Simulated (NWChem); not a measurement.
**C2H5BF− (SMILES C=C[BH2-]F) at 3 levels**

Wanted: a comparison of 3 runs (HF/STO-3G, HF/3-21G, B3LYP/6-31G*) of C2H5BF−. 

The results are computed with NWChem 7.3.0.

## Step 1: The system as given

C2H5BF− has 9 atoms, charge -1, and is taken as a singlet. SMILES: `C=C[BH2-]F`. The shape comes from GFN2-xTB, which is rough for such elements, and wasn't checked as a minimum.

Bond lengths: C1–C2 1.324 Å, C2–B3 1.615 Å, B3–F4 1.447 Å, C1–H5 1.092 Å, C1–H6 1.081 Å, C2–H7 1.095 Å, B3–H8 1.227 Å, B3–H9 1.227 Å. Some angles: C1–C2–B3 128.0°, C2–B3–F4 111.6°, C1–C2–H7 116.8°, B3–C2–H7 115.2°, C2–C1–H5 124.3°, C2–C1–H6 120.8°, C2–B3–H8 109.6°, C2–B3–H9 109.8°, F4–B3–H8 107.8°, F4–B3–H9 107.9°.

## Step 2: Energy and gradient at HF/STO-3G (run 1)

File sp.nw:

```
start sp
title "C2H5BF"
memory stack 880 mb heap 220 mb global 1100 mb
charge -1

geometry units angstrom noautosym nocenter noautoz
   C     -0.627950     1.098250     0.709690
   C      0.382330     0.392610     0.226810
   B      0.320900    -0.980850    -0.620420
   F     -1.042780    -1.415910    -0.831150
   H     -0.516280     2.024360     1.277880
   H     -1.649070     0.780750     0.554500
   H      1.389240     0.778880     0.417640
   H      0.833040    -0.808530    -1.721500
   H      0.910560    -1.869560    -0.013470
end

basis spherical bse
   * library STO-3G
end

scf
   thresh 1e-08
   maxiter 80
   print medium
end

task scf gradient
```

Command:

```bash
$ nwchem sp.nw > sp.out
```

Log:

```text
Northwest Computational Chemistry Package (NWChem) 7.3.0
             --------------------------------------------------------

           Job information
           ---------------

    nwchem branch   = 7.3.0
    use scalapack   = T
    input           = sp.nw
    prefix          = sp.
    data base       = ./sp.db
    status          = startup
    nproc           =        1

           Memory information
           ------------------

    heap     =     28835840 doubles =      220.0 Mbytes
    stack    =    115343357 doubles =      880.0 Mbytes
    global   =    144179200 doubles =     1100.0 Mbytes (distinct from heap & stack)
    total    =    288358397 doubles =     2200.0 Mbytes
    verify   = yes
    hardfail = no

[... 146 lines left out ...]
 Total energy =    -203.117248
[... 1 line left out ...]
 2-e energy   =     189.878274
[... 8 lines left out ...]
 Convergence threshold     :          1.000E-08
[... 12 lines left out ...]
       Final RHF  results
[... 3 lines left out ...]
      One-electron energy =   -489.836603076376
[... 1 line left out ...]
 Nuclear repulsion energy =    103.096861121647
[... 33 lines left out ...]
                       ROHF Final Molecular Orbital Analysis
[... 210 lines left out ...]
                         RHF ENERGY GRADIENTS

    atom               coordinates                        gradient
                 x          y          z           x          y          z
   1 C      -1.186653   2.075392   1.341120   -0.014321   0.002394   0.002560
   2 C       0.722499   0.741925   0.428609    0.004006  -0.013847  -0.008772
   3 B       0.606413  -1.853538  -1.172424    0.024813   0.039671   0.023902
[... 5 lines of this table left out ...]
   9 H       1.720709  -3.532956  -0.025455    0.003398  -0.020208   0.009987

                 ----------------------------------------
                 |  Time  |  1-e(secs)   |  2-e(secs)   |
                 ----------------------------------------
                 |  CPU   |       0.00   |       0.13   |
                 ----------------------------------------
                 |  WALL  |       0.00   |       0.13   |
                 ----------------------------------------

 Task  times  cpu:        0.8s     wall:        0.8s
 Total times  cpu:        0.9s     wall:        0.9s
```

It took 1.4 s on 1 thread of Intel Xeon 6975P-C (Granite Rapids), shared host; peak memory 0.099 GiB.

## Step 3: Energy and gradient at HF/3-21G (run 2)

File c2h5bf.nw:

```
start c2h5bf
memory total 2200 mb
charge -1

geometry noautosym nocenter noautoz
C     -0.627950     1.098250     0.709690
C      0.382330     0.392610     0.226810
B      0.320900    -0.980850    -0.620420
F     -1.042780    -1.415910    -0.831150
H     -0.516280     2.024360     1.277880
H     -1.649070     0.780750     0.554500
H      1.389240     0.778880     0.417640
H      0.833040    -0.808530    -1.721500
H      0.910560    -1.869560    -0.013470
end

basis spherical bse
* library 3-21G
end

scf
thresh 1e-08
maxiter 80
end

task scf gradient
```

Command:

```bash
$ nwchem c2h5bf.nw > c2h5bf.out
```

Log:

```text
Northwest Computational Chemistry Package (NWChem) 7.3.0
             --------------------------------------------------------

           Job information
           ---------------

    nwchem branch   = 7.3.0
    use scalapack   = T
    input           = c2h5bf.nw
    prefix          = c2h5bf.
    data base       = ./c2h5bf.db
    status          = startup
    nproc           =        1

           Memory information
           ------------------

    heap     =     72089596 doubles =      550.0 Mbytes
    stack    =     72089601 doubles =      550.0 Mbytes
    global   =    144179200 doubles =     1100.0 Mbytes (distinct from heap & stack)
    total    =    288358397 doubles =     2200.0 Mbytes
    verify   = yes
    hardfail = no

[... 141 lines left out ...]
 Total energy =    -206.402908
[... 1 line left out ...]
 2-e energy   =     183.987902
[... 8 lines left out ...]
 Convergence threshold     :          1.000E-08
[... 12 lines left out ...]
       Final RHF  results
[... 3 lines left out ...]
      One-electron energy =   -488.423082558120
[... 1 line left out ...]
 Nuclear repulsion energy =    103.096861121647
[... 34 lines left out ...]
                       ROHF Final Molecular Orbital Analysis
[... 211 lines left out ...]
                         RHF ENERGY GRADIENTS

    atom               coordinates                        gradient
                 x          y          z           x          y          z
   1 C      -1.186653   2.075392   1.341120    0.006387  -0.006484  -0.003904
   2 C       0.722499   0.741925   0.428609   -0.010862  -0.003775  -0.001867
   3 B       0.606413  -1.853538  -1.172424    0.015271   0.010549   0.006166
[... 5 lines of this table left out ...]
   9 H       1.720709  -3.532956  -0.025455   -0.009078  -0.000717  -0.004706

                 ----------------------------------------
                 |  Time  |  1-e(secs)   |  2-e(secs)   |
                 ----------------------------------------
                 |  CPU   |       0.00   |       0.20   |
                 ----------------------------------------
                 |  WALL  |       0.00   |       0.20   |
                 ----------------------------------------

 Task  times  cpu:        1.0s     wall:        1.0s
 Total times  cpu:        1.0s     wall:        1.0s
```

Run time: 1.6 s. Hardware: 1 thread of Intel Xeon 6975P-C (Granite Rapids), shared host; peak memory 0.098 GiB.

## Step 4: Energy and gradient at B3LYP/6-31G(d) (Cartesian functions) (run 3)

File test.nw:

```
start test
memory stack 880 mb heap 220 mb global 1100 mb
charge -1

geometry noautosym nocenter noautoz
   C     -0.627950     1.098250     0.709690
   C      0.382330     0.392610     0.226810
   B      0.320900    -0.980850    -0.620420
   F     -1.042780    -1.415910    -0.831150
   H     -0.516280     2.024360     1.277880
   H     -1.649070     0.780750     0.554500
   H      1.389240     0.778880     0.417640
   H      0.833040    -0.808530    -1.721500
   H      0.910560    -1.869560    -0.013470
end

basis cartesian
   * library 6-31G*
end

dft
   xc b3lyp
   grid xfine
   convergence energy 1e-08
   maxiter 100
   mulliken
   noprint "final vectors analysis"
end

task dft gradient
```

Command:

```bash
$ nwchem test.nw > test.out
```

Log:

```text
Northwest Computational Chemistry Package (NWChem) 7.3.0
             --------------------------------------------------------

           Job information
           ---------------

    nwchem branch   = 7.3.0
    use scalapack   = T
    input           = test.nw
    prefix          = test.
    data base       = ./test.db
    status          = startup
    nproc           =        1

           Memory information
           ------------------

    heap     =     28835840 doubles =      220.0 Mbytes
    stack    =    115343357 doubles =      880.0 Mbytes
    global   =    144179200 doubles =     1100.0 Mbytes (distinct from heap & stack)
    total    =    288358397 doubles =     2200.0 Mbytes
    verify   = yes
    hardfail = no

[... 119 lines left out ...]
  convergence criterion.
[... 19 lines left out ...]
          Convergence on gradient requested:  5.00D-04
[... 28 lines left out ...]
          total energy or number of iterations.
[... 57 lines left out ...]
   convergence    iter        energy       DeltaE   RMS-Dens  Diis-err    time
[... 16 lines left out ...]
    Exchange-Corr. energy =      -27.545195335074
[... 67 lines left out ...]
          Convergence on gradient requested:  5.00D-04
[... 28 lines left out ...]
          total energy or number of iterations.
[... 24 lines left out ...]
                         DFT ENERGY GRADIENTS

    atom               coordinates                        gradient
                 x          y          z           x          y          z
   1 C      -1.186653   2.075392   1.341120    0.009411  -0.013198  -0.008335
   2 C       0.722499   0.741925   0.428609   -0.013828   0.015846   0.010408
   3 B       0.606413  -1.853538  -1.172424    0.014272   0.002383   0.001074
[... 5 lines of this table left out ...]
   9 H       1.720709  -3.532956  -0.025455   -0.009079   0.002306  -0.004175

                 ----------------------------------------
                 |  Time  |  1-e(secs)   |  2-e(secs)   |
                 ----------------------------------------
                 |  CPU   |       0.00   |       1.06   |
                 ----------------------------------------
                 |  WALL  |       0.00   |       1.06   |
                 ----------------------------------------

 Task  times  cpu:       24.9s     wall:       24.9s
 Total times  cpu:       25.0s     wall:       25.0s
```

Run time: 26 s. Hardware: 1 thread of Intel Xeon 6975P-C (Granite Rapids), shared host; peak memory 0.14 GiB.

## Step 5: Overview of the runs

| run | level | Cartesian functions | SCF iteration cap | module | energy (Eh) | HOMO energy (eV) | LUMO energy (eV) | HOMO–LUMO gap (eV) | wall time |
| --- | --- | --- | --- | --- | --- | --- | --- | --- | --- |
| 1 | HF/STO-3G | no | 80 | scf | -200.006198 | -1.21 | 15.25 | 16.46 | 1.4 s |
| 2 | HF/3-21G | no | 80 | scf | -201.686650 | -3.96 | 10.53 | 14.49 | 1.6 s |
| 3 | B3LYP/6-31G* (Cartesian functions) | yes | 100 | dft | -203.954689 | – | – | – | 26 s |

## Step 6: Summary of results

| quantity | value |
| --- | --- |
| run 3: total energy | -203.95469 Eh |
| run 3: largest force on an atom | 1.207 eV/Å |

**Reading.** All runs together took 29 s, the longest 26 s.
